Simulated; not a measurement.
# RuCl2: what a guessed cell relaxes into

Where does this trial cell of RuCl2 go when cell and atoms are let free?

Program: an electronic-structure code. Level of theory: DFT PBE, scalar-relativistic, plane waves, PAW. These are calculated values, not measurements.

2 further runs of the same task are left out: 2 that didn't finish. Runs told in other sessions of the task aren't counted.

## Step 1: Starting point

Symmetry: Fd-3m, No. 227, cubic system. The conventional cell has a = 8.403 Å, b = 8.403 Å, c = 8.403 Å, α = 90.00°, β = 90.00°, γ = 90.00°. Ru (site symmetry -43m) has 12 Cl at 3.48 Å and 4 Ru at 3.64 Å in its first shell of neighbours. Around Cl (site symmetry -3m) lie 6 Cl at 2.97 Å and 6 Ru at 3.48 Å.

Coordinates:

```
CELL_PARAMETERS angstrom
0.00000 4.20154 4.20154
4.20154 0.00000 4.20154
4.20154 4.20154 0.00000
ATOMIC_POSITIONS crystal
Ru 0.50000 0.50000 0.50000
Ru 0.75000 0.75000 0.75000
Cl 0.12500 0.12500 0.12500
Cl 0.62500 0.12500 0.12500
Cl 0.12500 0.12500 0.62500
Cl 0.12500 0.62500 0.12500
```

The cell is invented: species swapped into a database cell of NbCo2 (Fd-3m, No. 227), with Ru on the Nb sites and Cl on the Co sites. The dimensions are guesses.

## Step 2: The guess as it stands, on a coarse mesh

Contents of input.yaml:

```yaml
crystal:
  lattice:
    - [0.0, 4.20153949, 4.20153949]
    - [4.20153949, 0.0, 4.20153949]
    - [4.20153949, 4.20153949, 0.0]
  atoms:
    - { symbol: Ru, position: [0.5, 0.5, 0.5], spin: 1.0 }
    - { symbol: Ru, position: [0.75, 0.75, 0.75], spin: 1.0 }
    - { symbol: Cl, position: [0.125, 0.125, 0.125] }
    - { symbol: Cl, position: [0.625, 0.125, 0.125] }
    - { symbol: Cl, position: [0.125, 0.125, 0.625] }
    - { symbol: Cl, position: [0.125, 0.625, 0.125] }
basis:
  ecutwfc: 420
kpoints:
  mp_grid: { grid: [4, 4, 4] }
hamiltonian:
  xc: pbe
scf:
  occupations: { method: gaussian, width: 0.1 }
  lower_state_search: "off"
output:
  forces: true
  stress: true
  eigenvalues: true
  populations: true
magnetization:
  spin_polarized: true
```

Launch:

```sh
dft run input.yaml --threads 1 --pin off --max-ram 2560MiB --backend cpu --events-out ev --progress --plain --runs-dir out
```

The program printed:

```text
Warning: RAYON_NUM_THREADS=1 ignored (pool sized by the plan → 1); use --threads N
Engine: dft, x86_64-unknown-linux-gnu
Pseudopotentials: kind: paw
Pseudopotential: Ru, paw, valence charge 16, recommended cutoff 420 eV (normal), Ru.paw
Pseudopotential: Cl, paw, valence charge 7, recommended cutoff 420 eV (normal), Cl.paw
Functional definition: PBE
  parameter kappa = 0.804
  parameter beta = 0.06672455060314922
  exchange = pbe_x(kappa = kappa, mu = beta*pi^2/3)
  correlation = pbe_c(beta = beta)
Crystal: 6 atoms, lattice volume = 148.339 Å³
Basis set: ecut = 420 eV, 2891 PW (Γ), exchange–correlation on 80×80×80 points (8 copies of the dense FFT grid, shifted against one another)
Bands: 38, of which v1, the nominal top of the filled ones, is band 30 counted from 1 (29 counted from 0)
Symmetry: 48 space group operations
Space group: Fd-3m (ITA 227), of the structure as read, at distance tolerance 5.3e-5 Å
Magnetic group: BNS 227.128 (UNI 1630), of the structure as read, at distance tolerance 5.3e-5 Å
k-points: 8 of 64
Non-local potential: Ru, projectors of the file, l = 0: 3, l = 1: 2, l = 2: 2, l = 3: 1
Non-local potential: Cl, projectors of the file, l = 0: 2, l = 1: 2, l = 2: 2
PAW form: soft (Blöchl's): semilocal exchange-correlation on the pseudo side does not see the compensation charge
PAW one-centre angular grid: Ru, 590 points (default); XC on 64 Gauss nodes
PAW one-centre angular grid: Cl, 110 points (default); XC on 64 Gauss nodes
Initial density: superposition of atomic densities (chi_scale 0.1, normalization cell, long waves kept (reshape's long-wave potential 0.03 eV rms))
Starting moments: Σ|m| = 2 μB on 2 of 6 sites
Initial wavefunctions: pseudopotential atomic-orbital guess
Functional: x = pbe(κ = 0.804, μ = 0.2195149727645171), c = pbe(β = 0.06672455060314922)
SCF iter   1: F=—  HF=-16064.368221 eV  |F-HF|=—  |Δ(HF+E_count)|=         —  Δρ=4.45e-2 (↑4.45e-2 ↓1.90e-2)  dr2=6.98e0  dr2_m=8.77e-1  M=4.429 μB ∫|m|=4.540 μB  β_m=1.00  ethr=3.10e-3  ⟨swp⟩=5.5  Hψ=1996  notcnv=0
preconditioner: auto → Kerker (q_TF=auto, 2.346 Å⁻¹)  [metal: Δε(μ)=0.005 eV  Ē_g=5.915 eV  σ=0.100 eV  W_gap=0.03  n_scr=26 (ndim 8)  ℏωp=20.2 eV  f_vac=0.000  D(μ)=17.44/eV (n_scr^D=258)]
spin=Collinear: Kerker preconditioning applied to the charge; magnetization (m = ρ↑ − ρ↓) channel mixes plain (no charge-response kernel on spin).
SCF iter   2: F=—  HF=-16065.713328 eV  |F-HF|=—  |Δ(HF+E_count)|=    1.35e0  Δρ=6.25e-2 (↑2.40e-2 ↓6.25e-2)  dr2=1.35e1  dr2_m=1.93e0  M=7.903 μB ∫|m|=7.904 μB  β_m=1.00  ethr=3.10e-3  ⟨swp⟩=2.5  Hψ=1116  notcnv=0  defer=13
SCF iter   3: F=—  HF=-16065.807519 eV  |F-HF|=—  |Δ(HF+E_count)|=   9.42e-2  Δρ=2.91e-2 (↑2.31e-2 ↓2.91e-2)  dr2=1.20e1  dr2_m=2.45e-2  M=8.305 μB ∫|m|=8.305 μB  β_m=1.00  ethr=3.10e-3  ⟨swp⟩=2.0  Hψ=808  notcnv=0  defer=21
SCF iter   4: F=—  HF=-16065.637546 eV  |F-HF|=—  |Δ(HF+E_count)|=   1.70e-1  Δρ=2.24e-2 (↑2.24e-2 ↓2.04e-2)  dr2=8.39e0  dr2_m=2.93e-3  M=8.147 μB ∫|m|=8.148 μB  β_m=0.30  ethr=3.10e-3  ⟨swp⟩=1.3  Hψ=664  notcnv=0  defer=15
SCF iter   5: F=—  HF=-16068.072519 eV  |F-HF|=—  |Δ(HF+E_count)|=    2.43e0  Δρ=1.07e-1 (↑3.57e-2 ↓1.07e-1)  dr2=5.84e1  dr2_m=3.98e0  M=3.591 μB ∫|m|=3.691 μB  β_m=0.30  ethr=3.10e-3  ⟨swp⟩=3.0  Hψ=1054  notcnv=0  defer=19
SCF iter   6: F=—  HF=-16065.781734 eV  |F-HF|=—  |Δ(HF+E_count)|=    2.29e0  Δρ=2.26e-2 (↑1.28e-2 ↓2.26e-2)  dr2=4.38e0  dr2_m=1.09e-1  M=5.605 μB ∫|m|=5.640 μB  β_m=0.30  ethr=3.10e-3  ⟨swp⟩=2.2  Hψ=922  notcnv=0  defer=28
SCF iter   7: F=—  HF=-16066.249184 eV  |F-HF|=—  |Δ(HF+E_count)|=   4.67e-1  Δρ=4.28e-2 (↑2.28e-2 ↓4.28e-2)  dr2=1.59e1  dr2_m=3.38e-1  M=4.584 μB ∫|m|=4.754 μB  β_m=0.30  ethr=3.10e-3  ⟨swp⟩=1.5  Hψ=657  notcnv=0  defer=18
SCF iter   8: F=—  HF=-16065.851344 eV  |F-HF|=—  |Δ(HF+E_count)|=   3.98e-1  Δρ=2.00e-2 (↑1.72e-2 ↓2.00e-2)  dr2=5.98e0  dr2_m=1.90e-2  M=5.317 μB ∫|m|=5.389 μB  β_m=1.00  ethr=3.10e-3  ⟨swp⟩=1.2  Hψ=666  notcnv=0  defer=12
SCF iter   9: F=—  HF=-16065.632230 eV  |F-HF|=—  |Δ(HF+E_count)|=   2.19e-1  Δρ=1.72e-2 (↑1.72e-2 ↓7.22e-3)  dr2=2.16e0  dr2_m=7.13e-2  M=5.527 μB ∫|m|=5.712 μB  β_m=1.00  ethr=3.10e-3  ⟨swp⟩=1.1  Hψ=676  notcnv=0  defer=10
SCF iter  10: F=—  HF=-16065.603108 eV  |F-HF|=—  |Δ(HF+E_count)|=   2.91e-2  Δρ=1.30e-2 (↑8.57e-3 ↓1.30e-2)  dr2=9.77e-2  dr2_m=1.51e-1  M=5.990 μB ∫|m|=6.519 μB  β_m=1.00  ethr=3.10e-3  ⟨swp⟩=1.0  Hψ=608  notcnv=0  defer=10
SCF iter  11: F=—  HF=-16065.679358 eV  |F-HF|=—  |Δ(HF+E_count)|=   7.62e-2  Δρ=6.77e-3 (↑2.42e-3 ↓6.77e-3)  dr2=1.56e-1  dr2_m=1.98e-2  M=5.825 μB ∫|m|=6.903 μB  β_m=1.00  ethr=1.63e-4  ⟨swp⟩=1.9  Hψ=877  notcnv=0  defer=18
SCF iter  12: F=—  HF=-16065.705355 eV  |F-HF|=—  |Δ(HF+E_count)|=   2.60e-2  Δρ=3.47e-3 (↑2.79e-3 ↓3.47e-3)  dr2=4.25e-2  dr2_m=9.45e-3  M=5.507 μB ∫|m|=6.806 μB  β_m=0.30  ethr=1.63e-4  ⟨swp⟩=2.2  Hψ=830  notcnv=0  defer=18
Mixer restart at iter 12: flushing history
spin-set hold released at iteration 12 (site moments contracting): the magnetisation degrees of freedom join the quasi-Newton model from the next iteration; the mixer history was flushed
SCF iter  13: F=—  HF=-16065.715270 eV  |F-HF|=—  |Δ(HF+E_count)|=   9.92e-3  Δρ=1.89e-3 (↑1.83e-3 ↓1.89e-3)  dr2=3.85e-3  dr2_m=4.14e-3  M=5.528 μB ∫|m|=6.968 μB  β_m=0.37  ethr=7.08e-5  ⟨swp⟩=1.0  Hψ=638  notcnv=0  defer=18
SCF iter  14: F=—  HF=-16065.723292 eV  |F-HF|=—  |Δ(HF+E_count)|=   8.02e-3  Δρ=1.55e-3 (↑1.55e-3 ↓1.34e-3)  dr2=4.52e-4  dr2_m=2.74e-3  M=5.481 μB ∫|m|=6.964 μB  β_m=0.62  ethr=6.42e-6  ⟨swp⟩=1.6  Hψ=729  notcnv=0  defer=18
SCF iter  15: F=—  HF=-16065.731000 eV  |F-HF|=—  |Δ(HF+E_count)|=   7.71e-3  Δρ=1.03e-3 (↑9.56e-4 ↓1.03e-3)  dr2=4.93e-4  dr2_m=1.27e-3  M=5.399 μB ∫|m|=7.070 μB  β_m=0.84  ethr=7.53e-7  ⟨swp⟩=2.0  Hψ=1066  notcnv=0  defer=18
SCF iter  16: F=—  HF=-16065.734897 eV  |F-HF|=—  |Δ(HF+E_count)|=   3.90e-3  Δρ=9.04e-4 (↑9.04e-4 ↓7.36e-4)  dr2=2.36e-3  dr2_m=7.11e-4  M=5.212 μB ∫|m|=7.193 μB  β_m=0.31  ethr=7.53e-7  ⟨swp⟩=2.9  Hψ=1182  notcnv=0  defer=18
SCF iter  17: F=—  HF=-16065.736454 eV  |F-HF|=—  |Δ(HF+E_count)|=   1.56e-3  Δρ=6.42e-4 (↑6.26e-4 ↓6.42e-4)  dr2=3.29e-3  dr2_m=2.85e-4  M=5.075 μB ∫|m|=7.315 μB  β_m=0.74  ethr=7.53e-7  ⟨swp⟩=2.0  Hψ=977  notcnv=0  defer=18
SCF iter  18: F=—  HF=-16065.733951 eV  |F-HF|=—  |Δ(HF+E_count)|=   2.50e-3  Δρ=1.09e-3 (↑9.45e-4 ↓1.09e-3)  dr2=4.81e-4  dr2_m=1.38e-3  M=4.956 μB ∫|m|=7.456 μB  β_m=0.70  ethr=7.53e-7  ⟨swp⟩=2.9  Hψ=1138  notcnv=0  defer=18
SCF iter  19: F=—  HF=-16065.736232 eV  |F-HF|=—  |Δ(HF+E_count)|=   2.28e-3  Δρ=5.42e-4 (↑2.74e-5 ↓5.42e-4)  dr2=1.06e-3  dr2_m=1.03e-4  M=5.142 μB ∫|m|=7.323 μB  β_m=0.85  ethr=7.53e-7  ⟨swp⟩=3.0  Hψ=1115  notcnv=0  defer=18
SCF iter  20: F=—  HF=-16065.736316 eV  |F-HF|=—  |Δ(HF+E_count)|=   8.40e-5  Δρ=1.54e-4 (↑6.04e-5 ↓1.54e-4)  dr2=4.10e-5  dr2_m=1.46e-5  M=5.101 μB ∫|m|=7.341 μB  β_m=0.93  ethr=7.53e-7  ⟨swp⟩=2.1  Hψ=849  notcnv=0  defer=18
SCF iter  21: F=—  HF=-16065.736331 eV  |F-HF|=—  |Δ(HF+E_count)|=   1.53e-5  Δρ=3.44e-5 (↑5.86e-6 ↓3.44e-5)  dr2=6.56e-6  dr2_m=3.17e-7  M=5.077 μB ∫|m|=7.358 μB  β_m=0.89  ethr=6.83e-8  ⟨swp⟩=2.0  Hψ=942  notcnv=0  defer=18
SCF iter  22: F=—  HF=-16065.736331 eV  |F-HF|=—  |Δ(HF+E_count)|=   4.33e-7  Δρ=3.28e-5 (↑4.31e-6 ↓3.28e-5)  dr2=4.12e-6  dr2_m=4.13e-7  M=5.076 μB ∫|m|=7.359 μB  β_m=0.79  ethr=1.09e-8  ⟨swp⟩=1.0  Hψ=590  notcnv=0  defer=18
SCF iter  23: F=—  HF=-16065.736331 eV  |F-HF|=—  |Δ(HF+E_count)|=   5.48e-7  Δρ=1.41e-5 (↑2.39e-6 ↓1.41e-5)  dr2=6.60e-7  dr2_m=8.41e-8  M=5.079 μB ∫|m|=7.357 μB  β_m=0.90  ethr=6.86e-9  ⟨swp⟩=1.0  Hψ=590  notcnv=0  defer=18
SCF iter  24: F=-16065.736331 eV  HF=-16065.736331 eV  |F-HF|=2.08e-9  |Δ(HF+E_count)|=   1.41e-7  Δρ=1.15e-6 (↑4.09e-7 ↓1.15e-6)  dr2=2.93e-9  dr2_m=7.65e-10  M=5.081 μB ∫|m|=7.356 μB  ethr=1.67e-10  ⟨swp⟩=5.0  Hψ=2321  notcnv=0
SCF 1 converged in 24 iterations: F = -16065.736331 eV  dr2 = 2.93e-9
SCF converged after 24 iterations
Magnetization: 5.0808 μB (32.5404 up, 27.4596 down)
Absolute magnetization: 7.3549 μB (∫|ρ↑−ρ↓|, with the PAW one-centre terms)
Spin contamination: 1.2867 ħ² per cell (⟨S²⟩ above its minimum at these occupations)
Per-site moments (μB) at R_I (Å): [(3.0167557413347104, 1.4370396593634658), (3.0167557413347104, 1.4370396593634658), (-0.26846046211597435, 1.225511539230853), (-0.2684604621159742, 1.225511539230853), (-0.268460462115974, 1.225511539230853), (-0.2684604621159742, 1.225511539230853)]
Free energy (F): -16065.736331 eV
Harris-Foulkes:  -16065.736331 eV  (|F-HF|=2.08e-9)
Internal energy: -16065.697612 eV  (E = F + TS)
E sigma→0 (E₀):  -16065.716972 eV
Entropy (-TS):   -0.038719 eV (-6.453 meV/atom)
Fermi energy:    5.700712 eV
--- Per-component energies (eV) ---
  E_band       = -645.174101
  E_kinetic    = 1657.846013
  E_local      = -5217.031589  (includes V_loc(G=0)·N_el)
  E_nonlocal   = 819.274149
  E_hartree    = 1739.187229
  E_xc         = -793.534373
  E_vxc        = -944.289234  (∫ρ·V_xc dr)
  E_paw        = -9564.568317  (= ΣΔE_a)
  E_vpaw       = -439.350013  (= ΣTr[D̂ρ^β])
  E_aug_tail   = 0.000003  (compensation charges beyond the density's cutoff)
  E_ewald      = -4706.870728
  E_smearing   = -0.038719  (= −TS)
  E_closure    = 0.000000  (closes the sum)
  Σ components = -16065.736331   (vs F -16065.736331, Δ=0.00e0)
--- Forces (eV/Å), atoms counted from 1 ---
  atom   1  Ru     0.00000000    -0.00000000     0.00000000
  atom   2  Ru    -0.00000000     0.00000000    -0.00000000
  atom   3  Cl     0.00000000    -0.00000000     0.00000000
  atom   4  Cl     0.00000000    -0.00000000     0.00000000
  atom   5  Cl     0.00000000    -0.00000000    -0.00000000
  atom   6  Cl     0.00000000    -0.00000000     0.00000000
  max |Σ_I F_I| component: 5.78e-19 eV/Å
--- Stress (GPa, compression-positive) ---
       -3.733549       0.000000       0.000000
       -0.000000      -3.733549       0.000000
       -0.000000      -0.000000      -3.733549
  P = ⅓ Tr σ = -3.7335 GPa (-37.335 kbar)
--- Band table (eV; the first three rows and the last of 16) ---
  k-point 0 ↑: bands = ["-67.7205", "-67.7191", "-37.8010", "-37.8010", "-37.8010", "-37.7919", "-37.7919", "-37.7919", "-9.4607", "-7.8159", "-7.8159", "-7.8159", "0.6668", "1.6425", "1.6425", "1.6425", "1.9096", "1.9096", "3.5571", "3.5571", "3.5571", "3.6925", "3.6925", "4.2814", "4.2814", "4.3904", "4.3904", "4.3904", "4.5364", "5.2217", "5.2217", "5.2217", "6.2447", "6.2447", "6.2447", "9.5730", "9.5730", "9.5730"]
  k-point 1 ↑: bands = ["-67.7203", "-67.7193", "-37.8013", "-37.8013", "-37.8005", "-37.7924", "-37.7916", "-37.7916", "-9.3159", "-8.0427", "-7.8240", "-7.8240", "1.0161", "1.6706", "1.8159", "1.8159", "2.1504", "2.1504", "3.4205", "3.4205", "3.5822", "3.6830", "3.6830", "4.0581", "4.0581", "4.1096", "4.3678", "4.3678", "4.8907", "4.9010", "4.9010", "5.2295", "5.8143", "6.1676", "6.1676", "8.0349", "10.1905", "10.1905"]
  k-point 2 ↑: bands = ["-67.7201", "-67.7195", "-37.8016", "-37.8016", "-37.8000", "-37.7930", "-37.7913", "-37.7913", "-9.1003", "-8.3366", "-7.8321", "-7.8321", "1.1279", "1.9732", "1.9732", "2.3464", "2.6847", "2.6847", "3.0559", "3.0559", "3.4469", "3.7368", "3.7368", "3.7658", "3.7658", "3.9032", "4.0182", "4.3551", "4.3551", "4.5016", "4.5016", "5.2373", "6.1514", "6.1514", "6.8996", "7.2541", "10.8583", "11.0099"]
  k-point 7 ↓: bands = ["-65.6666", "-65.6666", "-35.6086", "-35.6086", "-35.6021", "-35.6021", "-35.5955", "-35.5955", "-9.0319", "-9.0319", "-8.1510", "-8.1510", "1.8261", "1.8261", "1.9016", "1.9016", "3.0871", "3.0871", "3.2388", "3.2388", "4.2965", "4.2965", "4.9823", "4.9823", "5.1854", "5.1854", "5.5878", "5.5878", "5.9668", "5.9668", "6.3104", "6.3104", "6.4105", "6.4105", "8.4910", "8.4910", "10.8446", "10.8446"]
--- Löwdin populations: 6 sites ---
  site symbol       q [e]    m [muB]
     0     Ru     15.3413     3.0779
     1     Ru     15.3413     3.0779
     2     Cl      7.2748    -0.2726
     3     Cl      7.2748    -0.2726
     4     Cl      7.2748    -0.2726
     5     Cl      7.2748    -0.2726
  spilling = 0.003639 (of n_electrons = 60.000000)
```

Wall time 27 s (1 thread of Intel Xeon at 2.50GHz (Skylake/Cascade Lake), shared host); peak memory 0.44 GiB.

By site:

```csv
atom,moment in the atom's sphere (μB),Löwdin electrons
Ru1,3.02,15.34
Ru2,3.02,15.34
Cl3,-0.27,7.27
Cl4,-0.27,7.27
Cl5,-0.27,7.27
Cl6,-0.27,7.27
```

The Löwdin counts miss 0.22 of the 60 electrons, which the atomic orbitals do not span, so they are no charges.

Read-out: pressure -3.7 GPa, largest force 0.00 eV/Å, gap on this mesh none (metal). The coarse relaxation is skipped.

(Continued in part 2 of 3.)
